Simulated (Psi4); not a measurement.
# GeH2ClF (SMILES [F][GeH2][Cl]): a chain of runs

We compute a structure relaxation (r2SCAN-D4/def2-SVP), then vibrational wavenumbers of GeH2ClF. 

The results are computed with Psi4 1.11.

## Step 1: The structure to begin with

The species is GeH2ClF (5 atoms), meant as a singlet with charge 0. As SMILES, `[F][GeH2][Cl]`. Geometry: relaxed at PBE0-D4/def2-TZVP. The run starts from this shape.

Bond lengths: F1–Ge2 1.730 Å, Ge2–Cl3 2.133 Å, Ge2–H4 1.528 Å, Ge2–H5 1.528 Å. Angles: F1–Ge2–Cl3 106.4°, F1–Ge2–H4 107.1°, F1–Ge2–H5 107.1°, Cl3–Ge2–H4 109.1°, Cl3–Ge2–H5 109.1°, H4–Ge2–H5 117.4°.

## Step 2: A geometry optimisation at r2SCAN-D4/def2-SVP (density fitting) (run 1)

clfgeh2.xyz

```xyz
5
ClFGeH2
F     -0.242000    -0.508000     1.588600
Ge     0.139900    -0.089200    -0.045500
Cl    -1.390300     1.244900    -0.698900
H      0.067600    -1.375500    -0.867400
H      1.474700     0.654200    -0.018300
```

clfgeh2.py

```python
import psi4

psi4.set_memory('1600 MB')
psi4.set_num_threads(1)
psi4.core.set_output_file('clfgeh2.out', False)

with open('clfgeh2.xyz') as f:
    atoms = ''.join(f.readlines()[2:])
molecule = psi4.geometry('0 1\n' + atoms + '')

psi4.set_options({
    'basis': 'def2-SVP',
    'geom_maxiter': 60,
})

energy_value = psi4.optimize('r2scan-d4')
print(f'total energy {energy_value:.8f} hartree = {energy_value * 27.211386:.5f} eV')
print(molecule.to_string(dtype='xyz', units='Angstrom'))
```

Started as:

```sh
$ python clfgeh2.py
```

clfgeh2.out:

```text
[...]
  Running in c1 symmetry.
[...]
  Nuclear repulsion =  281.182606757185397
[...]
  Multiplicity = 1
[...]
  Nalpha       = 30
  Nbeta        = 30
[...]
    Number of basis functions: 74
[...]
   @DF-RKS iter   1: -2636.39219083850548   -1.84064e+00   3.27833e-02 DIIS/ADIIS
[...]
   @DF-RKS iter   8: -2637.75684970853081    0.00000e+00   1.50371e-09 DIIS
[...]
    Orbital Energies [Eh]
    ---------------------
    Doubly Occupied:
       1A   -398.168676     2A   -101.172454     3A    -49.635520
       4A    -44.138462     5A    -44.137805     6A    -44.136834
       7A    -24.474786     8A     -9.372382     9A     -7.121288
      10A     -7.114001    11A     -7.113522    12A     -6.224540
      13A     -4.380515    14A     -4.378188    15A     -4.374066
      16A     -1.204714    17A     -1.191355    18A     -1.187183
      19A     -1.186280    20A     -1.186062    21A     -1.081375
      22A     -0.786195    23A     -0.543496    24A     -0.408215
      25A     -0.399592    26A     -0.393668    27A     -0.342106
      28A     -0.337212    29A     -0.305513    30A     -0.294818
[...]
  @DF-RKS Final Energy: -2637.75684970853081
   => Energetics <=
    Nuclear Repulsion Energy =            279.5693870873912488
    One-Electron Energy =               -4227.1251956879495992
    Two-Electron Energy =                1428.2959107926449178
    DFT Exchange-Correlation Energy =    -118.4962580611498737
    Empirical Dispersion Energy =          -0.0006938394670367
    VV10 Nonlocal Energy =                  0.0000000000000000
    Total Energy =                      -2637.7568497085308081
[...]
 Multipole Moments:
 ------------------------------------------------------------------------------------
     Multipole            Electronic (a.u.)      Nuclear  (a.u.)        Total (a.u.)
 ------------------------------------------------------------------------------------
 L = 1.  Multiply by 2.5417464519 to convert [e a0] to [Debye]
 Dipole X            :          2.0182689           -1.3535018            0.6647671
 Dipole Y            :         -1.6658037            1.4293562           -0.2364474
 Dipole Z            :          0.6374806           -1.1739134           -0.5364328
 Magnitude           :                                                    0.8863311
[...]
  -Total Gradient:
     Atom            X                  Y                   Z
    ------   -----------------  -----------------  -----------------
       1        0.000027587988    -0.000065565286     0.000110951202
       2        0.000166825018     0.000036278038    -0.000358657645
       3        0.000094748310    -0.000104974115     0.000092889368
       4        0.000159660712    -0.000098854181     0.000025419514
       5        0.000140129413    -0.000126969210     0.000014192194
[...]
    Final optimized geometry and variables:
    Molecular point group: c1
    Full point group: C1
    Geometry (in Angstrom), charge = 0, multiplicity = 1:
    F            0.081547427465    -0.719766441209     1.585510236562
    GE           0.459846721219    -0.295859026590    -0.054813021926
    CL          -1.079284074805     1.049135492150    -0.719380158379
    H            0.388231641165    -1.580890341398    -0.877882826488
    H            1.794333405017     0.447356541282    -0.029438132463
[...]
```

Standard output:

```text
Some dependencies such as QCElemental have not yet finished migration to pydantic v2. If issues are encountered please downgrade pydantic or upgrade QCElemental as appropriate
	Energy has increased in a minimization.
	Energy ratio indicates iffy step.
	Intrafrag trust radius decreased to   0.25.
Optimizer: Optimization complete!
total energy -2637.75684971 hartree = -71777.01981 eV
5
0 1 ClFGeH2
F                     0.081547427465    -0.719766441209     1.585510236562
Ge                    0.459846721219    -0.295859026590    -0.054813021926
Cl                   -1.079284074805     1.049135492150    -0.719380158379
H                     0.388231641165    -1.580890341398    -0.877882826488
H                     1.794333405017     0.447356541282    -0.029438132463
```

Wall time 39 s (1 thread of AMD EPYC 7R43 (Zen 3), shared host); peak memory 0.71 GiB.

The path in brief:

| step | energy from the first frame kept (eV) | largest force (eV/Å) |
| --- | --- | --- |
| 0 | 0.0000 | 0.3099 |
| 1 | -0.0024 | 0.0611 |
| 2 | -0.0024 | 0.0204 |

After the run. Bond lengths: F1–Ge2 1.736 Å, Ge2–Cl3 2.149 Å, Ge2–H4 1.528 Å, Ge2–H5 1.528 Å. Angles: F1–Ge2–Cl3 106.8°, F1–Ge2–H4 107.1°, F1–Ge2–H5 107.1°, Cl3–Ge2–H4 109.0°, Cl3–Ge2–H5 109.0°, H4–Ge2–H5 117.3°.

## Step 3: Vibrational wavenumbers at r2SCAN-D4/def2-SVP (density fitting) (run 2)

input.dat

```
memory 1.6 GB

molecule {
  F
  Ge 1 R2
  Cl 2 R3 1 A3
  H 2 R4 1 A4 3 D4
  H 2 R5 4 A5 1 D5

  R2 = 1.735934
  R3 = 2.149321
  A3 = 106.79365
  R4 = 1.527703
  A4 = 107.06567
  D4 = -116.68552
  R5 = 1.527699
  A5 = 117.32984
  D5 = 120.27846
}

set basis def2-SVP
set reference rks
set t 298.15
set rotational_symmetry_number 1

E = frequencies("r2scan-d4")
print_variables()
```

Started as:

```sh
$ psi4 -n 1 input.dat output.dat
```

output.dat:

```text
[...]
  Running in c1 symmetry.
[...]
  Nuclear repulsion =  279.569469850039411
[...]
  Multiplicity = 1
[...]
  Nalpha       = 30
  Nbeta        = 30
[...]
    Number of basis functions: 74
[...]
   @DF-RKS iter   1: -2636.39384106298257   -1.86594e+00   3.27576e-02 ADIIS/DIIS
[...]
   @DF-RKS iter  12: -2637.75684933306775   -9.09495e-13   3.80472e-09 DIIS
[...]
    Orbital Energies [Eh]
    ---------------------
    Doubly Occupied:
       1A   -398.168676     2A   -101.172454     3A    -49.635520
       4A    -44.138462     5A    -44.137805     6A    -44.136833
       7A    -24.474786     8A     -9.372382     9A     -7.121288
      10A     -7.114001    11A     -7.113522    12A     -6.224540
      13A     -4.380515    14A     -4.378188    15A     -4.374066
      16A     -1.204714    17A     -1.191355    18A     -1.187183
      19A     -1.186280    20A     -1.186062    21A     -1.081375
      22A     -0.786195    23A     -0.543496    24A     -0.408214
      25A     -0.399592    26A     -0.393668    27A     -0.342105
      28A     -0.337211    29A     -0.305513    30A     -0.294818
[...]
  @DF-RKS Final Energy: -2637.75684933306775
   => Energetics <=
    Nuclear Repulsion Energy =            279.5694572613042510
    One-Electron Energy =               -4227.1253395118856133
    Two-Electron Energy =                1428.2959852275175763
    DFT Exchange-Correlation Energy =    -118.4962584704418305
    Empirical Dispersion Energy =          -0.0006938395623390
    VV10 Nonlocal Energy =                  0.0000000000000000
    Total Energy =                      -2637.7568493330677484
[...]
 Multipole Moments:
 ------------------------------------------------------------------------------------
     Multipole            Electronic (a.u.)      Nuclear  (a.u.)        Total (a.u.)
 ------------------------------------------------------------------------------------
 L = 1.  Multiply by 2.5417464519 to convert [e a0] to [Debye]
 Dipole X            :         -0.0000682           -0.0000137           -0.0000819
 Dipole Y            :          2.6325953           -1.9747754            0.6578199
 Dipole Z            :         -0.5693244            1.1633400            0.5940155
 Magnitude           :                                                    0.8863303
[...]
  -Total Gradient:
     Atom            X                  Y                   Z
    ------   -----------------  -----------------  -----------------
       1        0.000075644454     0.000064707775    -0.000114483567
       2        0.000244067243     0.000101174054     0.000383738647
       3       -0.000009301862     0.000141751259    -0.000092835151
       4       -0.000135723123     0.000258008038     0.000091988054
       5       -0.000172227643     0.000118114556    -0.000119113054
[...]
  ==> Harmonic Vibrational Analysis <==
[...]
  Freq [cm^-1]                 196.5492            436.7344            554.3711
[...]
  IR activ [km/mol]             9.3129             55.9217             41.5249
[...]
  Freq [cm^-1]                 660.4993            718.4135            816.0782
[...]
  IR activ [km/mol]             7.3690             79.8834             113.0916
[...]
  Freq [cm^-1]                 855.3251           2188.7146           2207.6669
[...]
  IR activ [km/mol]            69.2212             48.2449             111.4909
[...]
  Total E_0, Enthalpy at 0 [K]                                                        -2637.73717921 [Eh]
[...]
  Total H, Enthalpy at  298.15 [K]                                                    -2637.73200081 [Eh]
[...]
  Total G, Gibbs energy at  298.15 [K]                                                -2637.76546574 [Eh]
[...]
```

The script printed:

```text
Warning: used thermodynamics relations inappropriate for low-frequency modes: ['196.5492' '436.7344' '554.3711']
```

It took 5.2 min on 1 thread of AMD EPYC 7R43 (Zen 3), shared host; peak memory 0.75 GiB.

## Step 4: Summary of results

```
                                                                            quantity             value
                                  run 1, r2SCAN-D4/def2-SVP: total energy at the end    -2637.75685 Eh
                                            run 1, r2SCAN-D4/def2-SVP: dipole moment            2.25 D
                                              run 1, r2SCAN-D4/def2-SVP: HOMO energy          -8.02 eV
                                              run 1, r2SCAN-D4/def2-SVP: LUMO energy          -0.76 eV
                                            run 1, r2SCAN-D4/def2-SVP: HOMO–LUMO gap           7.26 eV
                                        run 1, r2SCAN-D4/def2-SVP: dispersion energy      -1.82 kJ/mol
                               run 2, r2SCAN-D4/def2-SVP: lowest harmonic wavenumber          197 cm⁻¹
                              run 2, r2SCAN-D4/def2-SVP: highest harmonic wavenumber         2208 cm⁻¹
                                        run 2, r2SCAN-D4/def2-SVP: zero-point energy       51.6 kJ/mol
run 2, r2SCAN-D4/def2-SVP: ideal-gas entropy at 298.15 K (symmetry number 1 as used)  70.4 cal/(mol K)
```

**Reading.** The optimisation (run 1, r2SCAN-D4/def2-SVP) took 3 steps and changed the energy by -0.002 eV. All 9 modes (run 2, r2SCAN-D4/def2-SVP) are real, so the shape is a minimum at this level.
